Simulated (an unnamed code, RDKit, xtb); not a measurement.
**Isomers of C4H8O2SSi, a sample narrowed down**

Which of a sample of isomers of C4H8O2SSi is the most stable in the gas at 298.15 K, and what are its properties? The sample is small against all isomers, and the most stable one of this formula need not be in it.

The funnel: GFN2-xTB relaxations, single points with a density functional, relaxations at PBE-D3(BJ)/def2-SVP, harmonic vibrations (at GFN2-xTB), and a last energy at a higher level. All values are calculated.

## (1) Candidates

Isomers were taken from a list of plausible structures; this is a sample, not all of them. That gives 14 candidates.

```csv
label,SMILES,spin
c004,CO[Si@@H]1SC[C@@H]1C=O,singlet
c166,O=C1CO[C@H](S[SiH3])C1,singlet
c185,C[C@H](C=O)C(=S)O[SiH3],singlet
c221,C#C[Si@](O)(S)COC,singlet
c318,CS/C(=C/C=O)O[SiH3],singlet
c344,C=CC(=O)O[SiH2]SC,singlet
c354,[SiH3]OC1=CSCOC1,singlet
c546,CC(=O)O/C=C\S[SiH3],singlet
c606,C=C(OC(C)=O)S[SiH3],singlet
c681,C=C1[Si@@H](O)CC[S@]1=O,singlet
c686,O=C[C@@H]1CS[C@H]1O[SiH3],singlet
c743,COC(=S)[C@@H]1CO[SiH2]1,singlet
c908,CS/C=C/[SiH2]OC=O,singlet
c942,C#C[SiH2]OC[S@](C)=O,singlet
```

Candidates are built by distance geometry, with a force field where one applies, in up to four conformers (letters a to d).

## (2) Cheap relaxation of all starts

All 43 starts are relaxed the same way. One of them, c606a (taken from a list of plausible isomers, embedded by distance geometry and MMFF94), in full:

The input, start.xyz:

```xyz
16
c606a
C     -0.982517    -1.632124     1.000060
C     -0.144327    -0.588896     0.549087
C      1.380291    -1.597849    -0.891826
C      2.858344    -1.771083    -1.099669
O      1.187725    -0.792857     0.164957
O      0.536171    -2.044038    -1.648126
S     -0.716160     1.082899     0.631438
Si    -1.169400     1.541472    -1.430737
H     -0.597107    -2.618566     0.985073
H     -1.951946    -1.385198     1.329126
H      3.279999    -2.267372    -0.169786
H      3.027135    -2.422557    -1.966810
H      3.290494    -0.827226    -1.320283
H     -2.247314     0.655331    -1.907094
H     -1.557569     2.939450    -1.490763
H      0.063735     1.291177    -2.260255
```

Started as:

```bash
$ xtb start.xyz --gfn 2 --opt
```

Log, shortened:

```text
* xtb version 6.7.1
[...]
          :  # basis functions                  52          :
[...]
          :  # electrons                        46          :
[...]
          :  Hamiltonian                  GFN2-xTB          :
[...]
          :  net charge                          0          :
          :  unpaired electrons                  0          :
[...]
   *** convergence criteria satisfied after 14 iterations ***
[...]
   *** GEOMETRY OPTIMIZATION CONVERGED AFTER 48 ITERATIONS ***
[...]
   *** convergence criteria satisfied after 3 iterations ***
[...]
         ::                     SUMMARY                     ::
         :::::::::::::::::::::::::::::::::::::::::::::::::::::
         :: total energy             -25.767047577876 Eh    ::
         :: gradient norm              0.000600166741 Eh/a0 ::
         :: HOMO-LUMO gap              2.859401591566 eV    ::
         ::.................................................::
         :: SCC energy               -26.030811976520 Eh    ::
         :: -> isotropic ES            0.060167620042 Eh    ::
         :: -> anisotropic ES          0.002162964963 Eh    ::
         :: -> anisotropic XC          0.003199956602 Eh    ::
         :: -> dispersion             -0.013613899990 Eh    ::
         :: repulsion energy           0.263764398644 Eh    ::
         :: add. restraining           0.000000000000 Eh    ::
         :: total charge               0.000000000000 e     ::
         :::::::::::::::::::::::::::::::::::::::::::::::::::::
[...]
        23        2.0000           -0.3663771              -9.9696 (HOMO)
        24                         -0.2612960              -7.1102 (LUMO)
[...]
     #   Z          covCN         q      C6AA      α(0)
     1   6          2.883    -0.115    30.905     9.114
     2   6          2.833     0.182    24.103     8.045
     3   6          2.713     0.372    20.687     7.445
     4   6          3.754    -0.146    23.384     6.895
     5   8          1.717    -0.242    18.007     5.730
     6   8          0.892    -0.380    21.276     6.185
     7  16          1.901    -0.368   157.205    21.103
     8  14          3.670     0.496    97.448    18.917
     9   1          0.926     0.065     2.136     2.285
    10   1          0.926     0.074     2.038     2.233
    11   1          0.925     0.082     1.958     2.188
    12   1          0.925     0.083     1.946     2.181
    13   1          0.925     0.092     1.864     2.135
    14   1          0.922    -0.065     4.492     3.315
[...]
molecular dipole:
                 x           y           z       tot (Debye)
 q only:        0.280      -0.681      -0.531
   full:        0.469      -1.073      -0.532       3.269
molecular quadrupole (traceless):
[...]
          | TOTAL ENERGY              -25.767047577876 Eh   |
          | GRADIENT NORM               0.000600166741 Eh/α |
          | HOMO-LUMO GAP               2.859401591566 eV   |
           -------------------------------------------------
[...]
```

## (3) The minima found

43 of the 43 relaxations converged; 5 ended on a minimum already found. 38 distinct structures remain, the lowest 22 here:

| label | start | SMILES after | spin | energy (kcal/mol) |
| --- | --- | --- | --- | --- |
| c344a | drawn | C=CC(=O)O[SiH2]SC | singlet | 0.0 |
| c344b | drawn | C=CC(=O)O[SiH2]SC | singlet | 0.8 |
| c344c | drawn | C=CC(=O)O[SiH2]SC | singlet | 1.1 |
| c354b | drawn | [SiH3]OC1=CSCOC1 | singlet | 8.2 |
| c354a | drawn | [SiH3]OC1=CSCOC1 | singlet | 8.6 |
| c004b | drawn | CO[Si@@H]1SC[C@@H]1C=O | singlet | 10.4 |
| c185c | drawn | C[C@H](C=O)C(=S)O[SiH3] | singlet | 11.2 |
| c004d | drawn | CO[Si@@H]1SC[C@@H]1C=O | singlet | 11.5 |
| c185b | drawn | C[C@H](C=O)C(=S)O[SiH3] | singlet | 12.1 |
| c185a | drawn | C[C@H](C=O)C(=S)O[SiH3] | singlet | 13.0 |
| c318b | drawn | CS/C(=C/C=O)O[SiH3] | singlet | 13.5 |
| c166c | drawn | O=C1CO[C@H](S[SiH3])C1 | singlet | 15.1 |
| c166d | drawn | O=C1CO[C@H](S[SiH3])C1 | singlet | 16.2 |
| c185d | drawn | C[C@H](C=O)C(=S)O[SiH3] | singlet | 17.0 |
| c318c | drawn | CS/C(=C/C=O)O[SiH3] | singlet | 17.0 |
| c686b | drawn | O=C[C@@H]1CS[C@H]1O[SiH3] | singlet | 17.7 |
| c686d | drawn | O=C[C@@H]1CS[C@H]1O[SiH3] | singlet | 18.2 |
| c743b | drawn | COC(=S)[C@@H]1CO[SiH2]1 | singlet | 18.3 |
| c166b | drawn | O=C1CO[C@H](S[SiH3])C1 | singlet | 18.5 |
| c686c | drawn | O=C[C@@H]1CS[C@H]1O[SiH3] | singlet | 19.5 |
| c686a | drawn | O=C[C@@H]1CS[C@H]1O[SiH3] | singlet | 20.7 |
| c606a | drawn | C=C(OC(C)=O)S[SiH3] | singlet | 20.9 |

## (4) Single points on the low minima

A choice of the minima (the low ones first, few conformers of a pattern, up to a cap) and the lowest that fell apart get a single point at r2SCAN-D4/def2-SVP on the tight-binding geometry, and one at HF/STO-3G for comparison. The lowest singlets are also tried as triplets at the same geometry (label ending in t). Within 30 kcal/mol but not screened, among others: c344c, c185a, c185d, c166b, c686c, c686a, c318a, c908c, c908a, c743d and 2 more. The first, c344a:

The input, input.yaml:

```yaml
crystal:
  periodic: [false, false, false]
  atoms:
    - {symbol: C, position_ang: [-0.768123, 0.328963, -1.434499]}
    - {symbol: C, position_ang: [-0.817500, 1.565394, -0.958198]}
    - {symbol: C, position_ang: [-0.493361, 1.911600, 0.436725]}
    - {symbol: C, position_ang: [-1.176157, -1.633479, 3.149080]}
    - {symbol: O, position_ang: [-0.409375, 3.039784, 0.850967]}
    - {symbol: O, position_ang: [-0.290290, 0.862066, 1.234518]}
    - {symbol: S, position_ang: [0.439732, -0.878988, 3.543106]}
    - {symbol: Si, position_ang: [0.150506, 1.104332, 2.814580]}
    - {symbol: H, position_ang: [-0.487804, -0.501433, -0.807347]}
    - {symbol: H, position_ang: [-0.997765, 0.107189, -2.462951]}
    - {symbol: H, position_ang: [-1.080498, 2.413795, -1.573527]}
    - {symbol: H, position_ang: [-0.954273, 1.750341, 3.507061]}
    - {symbol: H, position_ang: [1.438930, 1.756699, 2.900032]}
    - {symbol: H, position_ang: [-1.088436, -2.691382, 3.371076]}
    - {symbol: H, position_ang: [-1.398383, -1.487588, 2.097251]}
    - {symbol: H, position_ang: [-1.945391, -1.185558, 3.770198]}
basis:
  gaussian:
    orbitals: def2-SVP
hamiltonian:
  xc: {name: r2SCAN}
  dispersion: d4
scf:
  lower_state_search: off
```

Started as:

```bash
$ dft run input.yaml --threads 4 --pin off --max-ram 7830MiB --events-out events.jsonl --progress --plain --runs-dir runs
```

Log, shortened:

```text
Warning: RAYON_NUM_THREADS=4 ignored (pool sized by the plan → 4); use --threads N
Functional definition: r2SCAN
  name "r2SCAN"
[...]
1783 factors; their error is unknown
[...]
mean field -27068.63996358 eV, -994.7541708783 hartree, gradient 8.9e-6 eV, S^2 0.000000; 0 other end points of the search recorded, 0 dependent functions left out
reference -27068.63997530 eV, -994.7541713092 hartree; 39, 39 occupied and 121, 121 virtual orbitals, 1783 factors
Total energy: -27068.75506854 eV, -994.7584009075 hartree
Checks for a lower state left out: stability, starts, cluster_reference, orbital_swaps, neighbouring_geometries, increment
```

Wall time 2.5 s (4 threads of Arm Neoverse V1, shared host); peak memory 0.22 GiB.

Relative energies in kcal/mol, each column from its lowest structure that stays in one piece:

| label | SMILES | spin | GFN2-xTB | HF/STO-3G | r2SCAN-D4/def2-SVP |
| --- | --- | --- | --- | --- | --- |
| c344b | C=CC(=O)O[SiH2]SC | singlet | 0.8 | 12.6 | 0.0 |
| c344a | C=CC(=O)O[SiH2]SC | singlet | 0.0 | 11.4 | 0.1 |
| c004d | CO[Si@@H]1SC[C@@H]1C=O | singlet | 11.5 | 7.4 | 12.5 |
| c004b | CO[Si@@H]1SC[C@@H]1C=O | singlet | 10.4 | 8.9 | 12.7 |
| c185b | C[C@H](C=O)C(=S)O[SiH3] | singlet | 12.1 | 34.8 | 27.4 |
| c318b | CS/C(=C/C=O)O[SiH3] | singlet | 13.5 | 42.2 | 31.0 |
| c166c | O=C1CO[C@H](S[SiH3])C1 | singlet | 15.1 | 0.0 | 32.2 |
| c185c | C[C@H](C=O)C(=S)O[SiH3] | singlet | 11.2 | 47.1 | 32.3 |
| c606a | C=C(OC(C)=O)S[SiH3] | singlet | 20.9 | 32.6 | 32.6 |
| c318c | CS/C(=C/C=O)O[SiH3] | singlet | 17.0 | 43.8 | 33.4 |
| c166d | O=C1CO[C@H](S[SiH3])C1 | singlet | 16.2 | 0.2 | 35.7 |
| c743b | COC(=S)[C@@H]1CO[SiH2]1 | singlet | 18.3 | 30.7 | 38.1 |
| c686b | O=C[C@@H]1CS[C@H]1O[SiH3] | singlet | 17.7 | 25.9 | 45.5 |
| c686d | O=C[C@@H]1CS[C@H]1O[SiH3] | singlet | 18.2 | 26.0 | 46.1 |
| c354a | [SiH3]OC1=CSCOC1 | singlet | 8.6 | 16.9 | 46.6 |
| c354b | [SiH3]OC1=CSCOC1 | singlet | 8.2 | 18.7 | 46.9 |
| c344bt | C=CC(=O)O[SiH2]SC | triplet | – | – | 84.0 |
| c004dt | CO[Si@@H]1SC[C@@H]1C=O | triplet | – | – | 94.1 |

Measured from c344b, GFN2-xTB misplaces c354b by 39 kcal/mol against r2SCAN-D4/def2-SVP, so minima dropped on its energies alone could hide the lowest isomer.

## (5) Third filter: density-functional geometries

3 candidates are relaxed at PBE-D3(BJ)/def2-SVP (chosen among the lowest in one piece, one conformer a pattern). The first, c344b:

The input, input.yaml:

```yaml
basis:
  gaussian:
    orbitals: def2-SVP
crystal:
  periodic: [false, false, false]
  atoms:
    - {symbol: C, position_ang: [-1.364511, -1.587112, -3.890706]}
    - {symbol: C, position_ang: [-0.336179, -1.440598, -3.066358]}
    - {symbol: C, position_ang: [-0.222855, -0.258607, -2.189165]}
    - {symbol: C, position_ang: [-1.302180, 0.890536, 1.178897]}
    - {symbol: O, position_ang: [-1.026459, 0.637101, -2.124960]}
    - {symbol: O, position_ang: [0.886182, -0.277540, -1.451522]}
    - {symbol: S, position_ang: [0.444793, 0.509174, 1.555664]}
    - {symbol: Si, position_ang: [1.375348, 0.844661, -0.337484]}
    - {symbol: H, position_ang: [-2.135183, -0.833726, -3.932311]}
    - {symbol: H, position_ang: [-1.465968, -2.440786, -4.538699]}
    - {symbol: H, position_ang: [0.464344, -2.161293, -2.985788]}
    - {symbol: H, position_ang: [2.759498, 0.457460, -0.188906]}
    - {symbol: H, position_ang: [1.082573, 2.187129, -0.807488]}
    - {symbol: H, position_ang: [-1.385639, 1.914303, 0.830273]}
    - {symbol: H, position_ang: [-1.852410, 0.763050, 2.104862]}
    - {symbol: H, position_ang: [-1.675645, 0.205531, 0.424898]}
relax:
  f_tol: 0.006
hamiltonian:
  xc: pbe
  dispersion: d3bj
scf:
  lower_state_search: off
```

Started as:

```bash
$ dft run input.yaml --threads 4 --pin off --max-ram 7830MiB --events-out events.jsonl --progress --plain --runs-dir runs
```

Log, shortened:

```text
Warning: RAYON_NUM_THREADS=4 ignored (pool sized by the plan → 4); use --threads N
[...]
Functional definition: PBE
  name "PBE"
[...]
1783 factors; their error is unknown
[...]
mean field -27055.88079277 eV, -994.2852799997 hartree, gradient 2.7e-6 eV, S^2 0.000000; 0 other end points of the search recorded, 0 dependent functions left out
[...]
reference -27055.88083573 eV, -994.2852815783 hartree; 39, 39 occupied and 121, 121 virtual orbitals, 1783 factors
relax step   1: F+E_penalty+E_count = -27056.31127097 eV  Δ(F+E_penalty+E_count) = +0.000e0 eV  max|allowed force component| = 1.494e0 eV/Å  Δτ_max = 0.0000 Å  (22 SCF iters, accepted)
[...]
relax step   5: F+E_penalty+E_count = -27056.62727399 eV  Δ(F+E_penalty+E_count) = -2.643e-2 eV  max|allowed force component| = 3.943e-1 eV/Å  Δτ_max = 0.1212 Å  (21 SCF iters, accepted)
[...]
Atom 7 at     1.306944     0.739300    -0.317844 Å, force     0.001668     0.000187    -0.000376 eV/Å
Atom 8 at    -2.284201    -1.129514    -3.678237 Å, force     0.000815     0.000153    -0.000430 eV/Å
Atom 9 at    -1.421944    -2.386435    -4.801873 Å, force     0.000256     0.000734     0.000087 eV/Å
Atom 10 at     0.709720    -1.986681    -3.527809 Å, force     0.000030     0.000115    -0.000463 eV/Å
Atom 11 at     2.763360     0.541571    -0.049063 Å, force    -0.003352     0.000666    -0.001052 eV/Å
Atom 12 at     0.985091     2.099117    -0.860077 Å, force     0.000517     0.002161     0.001231 eV/Å
Atom 13 at    -1.217225     2.257652     1.374306 Å, force     0.000045     0.000016    -0.000848 eV/Å
Atom 14 at    -1.974043     0.784951     2.090999 Å, force     0.001456    -0.000004     0.001202 eV/Å
Atom 15 at    -1.740555     0.892031     0.295709 Å, force     0.001161     0.000373    -0.001024 eV/Å
Dipole moment:    -0.085223    -0.043194    -0.282968 e Å
Checks for a lower state left out: stability, starts, cluster_reference, orbital_swaps, neighbouring_geometries, increment
```

Wall time 29 s (4 threads of Arm Neoverse V1, shared host); peak memory 0.22 GiB.

Energy change by step (eV): 0.0000, -0.2243, -0.2652, -0.2896, -0.3160, -0.3322, -0.3390, -0.3394, -0.3436, -0.3440, -0.3439, -0.3442, -0.3444, -0.3445, -0.3447, -0.3447, -0.3447.

After the run. Bond lengths: C1–C2 1.346 Å, C2–C3 1.488 Å, C3–O5 1.226 Å, C3–O6 1.351 Å, C4–S7 1.842 Å, O6–Si8 1.744 Å, S7–Si8 2.130 Å, C1–H9 1.102 Å, C1–H10 1.100 Å, C2–H11 1.101 Å, Si8–H12 1.494 Å, Si8–H13 1.499 Å, C4–H14 1.106 Å, C4–H15 1.106 Å, C4–H16 1.105 Å. Some angles: C1–C2–C3 120.8°, C2–C3–O5 124.9°, C2–C3–O6 112.4°, O5–C3–O6 122.8°, C3–O6–Si8 118.6°, C4–S7–Si8 102.6°, O6–Si8–S7 116.2°, C1–C2–H11 122.5°, C3–C2–H11 116.7°, C2–C1–H9 119.7°.

## (6) After refinement

```
label     spin  r2SCAN-D4/def2-SVP (kcal/mol)  PBE-D3(BJ)/def2-SVP, relaxed (kcal/mol)  time
c344b  singlet                            0.0                                      0.0  29 s
c004d  singlet                           12.5                                     12.9  41 s
c185b  singlet                           27.4                                     26.6  29 s
```

c344b: Bond lengths: C1–C2 1.346 Å, C2–C3 1.488 Å, C3–O5 1.226 Å, C3–O6 1.351 Å, C4–S7 1.842 Å, O6–Si8 1.744 Å, S7–Si8 2.130 Å, C1–H9 1.102 Å, C1–H10 1.100 Å, C2–H11 1.101 Å, Si8–H12 1.494 Å, Si8–H13 1.499 Å, C4–H14 1.106 Å, C4–H15 1.106 Å, C4–H16 1.105 Å. Some angles: C1–C2–C3 120.8°, C2–C3–O5 124.9°, C2–C3–O6 112.4°, O5–C3–O6 122.8°, C3–O6–Si8 118.6°, C4–S7–Si8 102.6°, O6–Si8–S7 116.2°, C1–C2–H11 122.5°, C3–C2–H11 116.7°, C2–C1–H9 119.7°.

c004d: Bond lengths: C2–C3 1.548 Å, C3–C4 1.505 Å, C1–O5 1.417 Å, C4–O6 1.214 Å, C2–S7 1.877 Å, C3–Si8 1.911 Å, O5–Si8 1.670 Å, S7–Si8 2.156 Å, C1–H9 1.109 Å, C1–H10 1.114 Å, C1–H11 1.112 Å, Si8–H12 1.505 Å, C2–H13 1.107 Å, C2–H14 1.110 Å, C3–H15 1.109 Å, C4–H16 1.135 Å. Some angles: C2–C3–C4 116.8°, C2–C3–Si8 93.3°, C4–C3–Si8 113.5°, C3–C2–S7 104.9°, C3–C4–O6 124.8°, C1–O5–Si8 126.3°, C2–S7–Si8 77.3°, C3–Si8–O5 109.2°, C3–Si8–S7 83.8°, O5–Si8–S7 118.4°.

c185b: Bond lengths: C1–C2 1.545 Å, C2–C3 1.537 Å, C2–C4 1.510 Å, C3–O5 1.210 Å, C4–O6 1.340 Å, C4–S7 1.652 Å, O6–Si8 1.754 Å, C1–H9 1.108 Å, C1–H10 1.108 Å, C1–H11 1.107 Å, C2–H12 1.105 Å, C3–H13 1.132 Å, Si8–H14 1.496 Å, Si8–H15 1.496 Å, Si8–H16 1.499 Å. Some angles: C1–C2–C3 107.8°, C1–C2–C4 111.5°, C3–C2–C4 110.1°, C2–C3–O5 123.7°, C2–C4–O6 112.3°, C2–C4–S7 124.9°, O6–C4–S7 122.8°, C4–O6–Si8 118.5°, C1–C2–H12 110.9°, C3–C2–H12 107.4°.

## (7) Vibrations and thermal terms

The lowest few in one piece go on as finalists. In this search the thermal terms come from GFN2-xTB at its own nearest minimum. The first, c344b:

The input, start.xyz:

```xyz
16
c344b
C     -1.370681    -1.676634    -3.962681
C     -0.228488    -1.465452    -3.283372
C     -0.182823    -0.500284    -2.152396
C     -1.320049     1.159922     1.281714
O     -1.137935     0.154719    -1.751644
O      1.046810    -0.414647    -1.598786
S      0.311730     0.339667     1.522262
Si     1.306944     0.739300    -0.317844
H     -2.284201    -1.129514    -3.678237
H     -1.421944    -2.386435    -4.801873
H      0.709720    -1.986681    -3.527809
H      2.763360     0.541571    -0.049063
H      0.985091     2.099117    -0.860077
H     -1.217225     2.257652     1.374306
H     -1.974043     0.784951     2.090999
H     -1.740555     0.892031     0.295709
```

Started as:

```bash
$ xtb start.xyz --gfn 2 --ohess tight
```

Log, shortened:

```text
* xtb version 6.7.1
[...]
          :  # basis functions                  52          :
[...]
          :  # electrons                        46          :
[...]
          :  Hamiltonian                  GFN2-xTB          :
[...]
          :  net charge                          0          :
          :  unpaired electrons                  0          :
[...]
   *** convergence criteria satisfied after 13 iterations ***
[...]
   *** GEOMETRY OPTIMIZATION CONVERGED AFTER 13 ITERATIONS ***
[...]
   *** convergence criteria satisfied after 3 iterations ***
[...]
         ::                     SUMMARY                     ::
         :::::::::::::::::::::::::::::::::::::::::::::::::::::
         :: total energy             -25.799480957377 Eh    ::
         :: gradient norm              0.000290168449 Eh/a0 ::
         :: HOMO-LUMO gap              2.012359683564 eV    ::
         ::.................................................::
         :: SCC energy               -26.075134863013 Eh    ::
         :: -> isotropic ES            0.068534346683 Eh    ::
         :: -> anisotropic ES         -0.002758785393 Eh    ::
         :: -> anisotropic XC          0.008559764455 Eh    ::
         :: -> dispersion             -0.012337148973 Eh    ::
         :: repulsion energy           0.275653905636 Eh    ::
         :: add. restraining           0.000000000000 Eh    ::
         :: total charge               0.000000000000 e     ::
         :::::::::::::::::::::::::::::::::::::::::::::::::::::
[...]
        23        2.0000           -0.3678556             -10.0099 (HOMO)
        24                         -0.2939031              -7.9975 (LUMO)
[...]
molecular dipole:
                 x           y           z       tot (Debye)
 q only:        0.252       0.020      -0.651
   full:        0.099       0.002      -1.180       3.010
molecular quadrupole (traceless):
[...]
          | TOTAL ENERGY              -25.799480957398 Eh   |
          | TOTAL ENTHALPY            -25.676865640022 Eh   |
          | TOTAL FREE ENERGY         -25.726587129298 Eh   |
          | GRADIENT NORM               0.000290161702 Eh/α |
[...]
```

## (8) Zero-point energy and free-energy terms

As xtb prints them, at 298.15 K, with its own treatment of low modes:

```csv
label,SMILES,spin,lowest mode (cm⁻¹),zero-point (kcal/mol),G − E (kcal/mol)
c344b,C=CC(=O)O[SiH2]SC,singlet,42,69.3,45.7
c004d,CO[Si@@H]1SC[C@@H]1C=O,singlet,44,71.8,48.7
c185b,C[C@H](C=O)C(=S)O[SiH3],singlet,35,68.3,45.1
```

[end of part 1 of 2]
